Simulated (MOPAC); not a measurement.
**GaHIF (SMILES [F][GaH][I]) at PM6**

Aim: the adiabatic ionisation energy of GaHIF at PM6, from 2 runs. 

The results are computed with MOPAC 23.2.5.

10 further runs of the same task are left out: 10 set aside as unsound or not needed.

### Step 1. The structure to begin with

GaHIF: 4 atoms, total charge 0, spin state singlet. As SMILES, `[F][GaH][I]`. All atoms were displaced at random from a relaxed shape. The run starts from this shape.

Bond lengths: F1–Ga2 1.741 Å, Ga2–I3 2.459 Å, Ga2–H4 1.573 Å. Angles: F1–Ga2–I3 114.2°, F1–Ga2–H4 119.1°, I3–Ga2–H4 126.7°.

### Step 2. A structure relaxation at PM6

The input, mol.mop:

```
PM6 CYCLES=300 DISP GNORM=0.05 MULLIK EF CHARGE=0 GRADIENTS AUX(PRECISION=6) THREADS=1
job FGaHI

F     -1.739114 +1    -0.062633 +1    -0.092594 +1
Ga    -0.014014 +1     0.173339 +1    -0.096014 +1
I      1.260225 +1    -1.699726 +1     0.860007 +1
H      0.574247 +1     1.512195 +1    -0.676152 +1
```

Launch:

```bash
$ mopac mol.mop
```

mol.out:

```text
MOPAC v23.2.5
PM6 CALCULATION RESULTS
[...]
 *  GNORM      - EXIT WHEN GRADIENT NORM DROPS BELOW 0.050
[...]
           Empirical Formula: H F Ga I  =     4 atoms
      MOLECULAR POINT GROUP   :   Cs
[...]
 CYCLE:     1 TIME:   0.008 TIME LEFT:  2.00D  GRAD.:    57.239 HEAT: -63.43551
[...]
 CYCLE:    17 TIME:   0.000 TIME LEFT:  2.00D  GRAD.:     0.028 HEAT: -65.35406
[...]
     SCF FIELD WAS ACHIEVED
[...]
                              SUM =        -65.35406 KCAL/MOL = FINAL HEAT OF FORMATION
          TOTAL ENERGY            =       -794.57495 EV
          ELECTRONIC ENERGY       =      -1311.56608 EV
          CORE-CORE REPULSION     =        516.99113 EV
          COSMO AREA              =        110.45 SQUARE ANGSTROMS
          COSMO VOLUME            =         96.88 CUBIC ANGSTROMS
          GRADIENT NORM           =          0.02824          =       0.01412 PER ATOM
          IONIZATION POTENTIAL    =         10.507160 EV
          HOMO LUMO ENERGIES (EV) =        -10.507 -1.469
          NO. OF FILLED LEVELS    =          9
          MOLECULAR WEIGHT        =        216.6458         POINT GROUP:  Cs
[...]
                             CARTESIAN COORDINATES
   1    F       -1.729783367    -0.080448372    -0.084491797
   2   Ga        0.007842016     0.190936497    -0.101315970
   3    I        1.250123904    -1.703181204     0.860735417
   4    H        0.465283662     1.481937681    -0.675400500
           Empirical Formula: H F Ga I  =     4 atoms
      MOLECULAR POINT GROUP   :   Cs
[...]
              NET ATOMIC CHARGES AND DIPOLE CONTRIBUTIONS
  ATOM NO.   TYPE          CHARGE      No. of ELECS.   s-Pop       p-Pop       d-Pop
    1          F          -0.324030        7.3240     1.96599     5.35804
    2         Ga           0.235128        2.7649     1.26450     1.50038
    3          I          -0.061803        7.0618     1.95962     5.09979     0.00239
    4          H           0.150705        0.8493     0.84930
 DIPOLE           X         Y         Z       TOTAL
 POINT-CHG.     2.667     1.919    -0.727     3.365
 HYBRID        -0.355    -0.791     0.347     0.934
 SUM            2.312     1.128    -0.380     2.601
[...]
 * JOB ENDED NORMALLY *
[...]
```

Wall time 0.04 s (1 thread of Arm Neoverse V1, shared host).

Step by step:

```
step  energy from the first frame kept (eV)  largest force (eV/Å)
   0                                 0.0000                1.8787
   1                                -0.0288                1.6280
   2                                -0.0720                0.2972
   3                                -0.0746                0.1893
   4                                -0.0771                0.1272
   5                                -0.0783                0.1298
   6                                -0.0808                0.1103
   7                                -0.0815                0.0802
   8                                -0.0821                0.0601
   9                                -0.0827                0.0427
  10                                -0.0830                0.0362
  11                                -0.0831                0.0184
  12                                -0.0832                0.0100
  13                                -0.0832                0.0076
  14                                -0.0832                0.0093
  15                                -0.0832                0.0060
  16                                -0.0832                0.0009
```

After the run. Bond lengths: F1–Ga2 1.759 Å, Ga2–I3 2.461 Å, Ga2–H4 1.485 Å. Angles: F1–Ga2–I3 112.1°, F1–Ga2–H4 116.2°, I3–Ga2–H4 131.7°.

### Step 3. The doublet cation: a geometry optimisation at PM6

The input, mol.mop:

```
CYCLES=300 UHF GNORM=0.05 DISP DOUBLET CHARGE=1 PM6 AUX(PRECISION=9) THREADS=1
FGaHI charge 1

F     -1.729783 +1    -0.080448 +1    -0.084492 +1
Ga     0.007842 +1     0.190936 +1    -0.101316 +1
I      1.250124 +1    -1.703181 +1     0.860735 +1
H      0.465284 +1     1.481938 +1    -0.675401 +1
```

Launch:

```bash
$ mopac mol.mop
```

mol.out:

```text
MOPAC v23.2.5
PM6 CALCULATION RESULTS
[...]
 *  GNORM      - EXIT WHEN GRADIENT NORM DROPS BELOW 0.050
[...]
           Empirical Formula: H F Ga I  =     4 atoms
      MOLECULAR POINT GROUP   :   Cs
[...]
 CYCLE:     1 TIME:   0.008 TIME LEFT:  2.00D  GRAD.:    55.749 HEAT:  164.8846
[...]
 CYCLE:    19 TIME:   0.000 TIME LEFT:  2.00D  GRAD.:     0.039 HEAT:  159.9817
[...]
     SCF FIELD WAS ACHIEVED
[...]
                              SUM =        159.98172 KCAL/MOL = FINAL HEAT OF FORMATION
          TOTAL ENERGY            =       -784.80347 EV
          ELECTRONIC ENERGY       =      -1297.18279 EV
          CORE-CORE REPULSION     =        512.37932 EV
          COSMO AREA              =        112.13 SQUARE ANGSTROMS
          COSMO VOLUME            =         99.21 CUBIC ANGSTROMS
          GRADIENT NORM           =          0.03889          =       0.01945 PER ATOM
          IONIZATION POTENTIAL    =         16.234235 EV
          ALPHA SOMO LUMO (EV)    =        -17.189 -7.101
          BETA  SOMO LUMO (EV)    =        -16.234 -8.914
          NO. OF ALPHA ELECTRONS  =          9
          NO. OF BETA  ELECTRONS  =          8
          MOLECULAR WEIGHT        =        216.6458         POINT GROUP:  Cs
[...]
                             CARTESIAN COORDINATES
   1    F       -1.683948319    -0.208847232    -0.021817769
   2   Ga       -0.041117469     0.325381569    -0.167360425
   3    I        1.251617645    -1.757708182     0.886478477
   4    H        0.656770798     1.532930601    -0.687019111
           Empirical Formula: H F Ga I  =     4 atoms
      MOLECULAR POINT GROUP   :   Cs
[...]
              NET ATOMIC CHARGES AND DIPOLE CONTRIBUTIONS
  ATOM NO.   TYPE          CHARGE      No. of ELECS.   s-Pop       p-Pop       d-Pop
    1          F          -0.196040        7.1960     1.96797     5.22807
    2         Ga           0.459612        2.5404     1.29740     1.24299
    3          I           0.506760        6.4932     1.97085     4.51980     0.00259
    4          H           0.229669        0.7703     0.77033
 DIPOLE           X         Y         Z       TOTAL
 POINT-CHG.     2.503     2.824    -1.160     3.947
 HYBRID        -0.224    -1.084     0.492     1.211
 SUM            2.278     1.740    -0.668     2.944
[...]
                    (S**2)  =    0.762666
[...]
 * JOB ENDED NORMALLY *
[...]
```

Wall time 0.06 s (1 thread of Arm Neoverse V1, shared host).

Step by step:

```
step  energy from the first frame kept (eV)  largest force (eV/Å)
   0                                 0.0000                1.9580
   1                                -0.1124                1.2116
   2                                -0.1603                0.7441
   3                                -0.1767                0.4420
   4                                -0.1824                0.2723
   5                                -0.2003                0.2689
   6                                -0.2078                0.2137
   7                                -0.2106                0.0735
   8                                -0.2112                0.0552
   9                                -0.2115                0.0500
  10                                -0.2118                0.0722
  11                                -0.2120                0.0500
  12                                -0.2121                0.0412
  13                                -0.2122                0.0326
  14                                -0.2124                0.0226
  15                                -0.2125                0.0196
  16                                -0.2126                0.0086
  17                                -0.2126                0.0041
  18                                -0.2126                0.0012
```

After the run. Bond lengths: F1–Ga2 1.734 Å, Ga2–I3 2.669 Å, Ga2–H4 1.488 Å. Angles: F1–Ga2–I3 100.7°, F1–Ga2–H4 136.4°, I3–Ga2–H4 123.0°.

### Step 4. Outcome

Level: PM6.

| quantity | value |
| --- | --- |
| run 1, PM6: total energy at the end | -29.20009 Eh |
| run 1, PM6: dipole moment | 2.60 D |
| run 1, PM6: HOMO energy | -10.51 eV |
| run 1, PM6: LUMO energy | -1.47 eV |
| run 1, PM6: HOMO–LUMO gap | 9.04 eV |
| run 1, PM6: heat of formation | -65.4 kcal/mol |
| doublet cation: total energy at the end | -28.84100 Eh |
| doublet cation: HOMO energy (over α and β) | -16.23 eV |
| doublet cation: LUMO energy (over α and β) | -8.91 eV |
| doublet cation: heat of formation | 160.0 kcal/mol |
| doublet cation: ⟨S²⟩ | 0.763 |
| adiabatic ionisation energy (to the doublet cation, no zero-point term) | 9.771 eV |

**Reading.** The adiabatic ionisation energy (to the doublet cation, no zero-point term) is 9.77 eV (225 kcal/mol). The optimisation (run 1, PM6) took 16 steps and changed the energy by -0.083 eV. Mulliken charges (run 1, PM6) run from -0.33 on F1 to +0.22 on Ga2. The optimisation (doublet cation) took 18 steps and changed the energy by -0.213 eV.
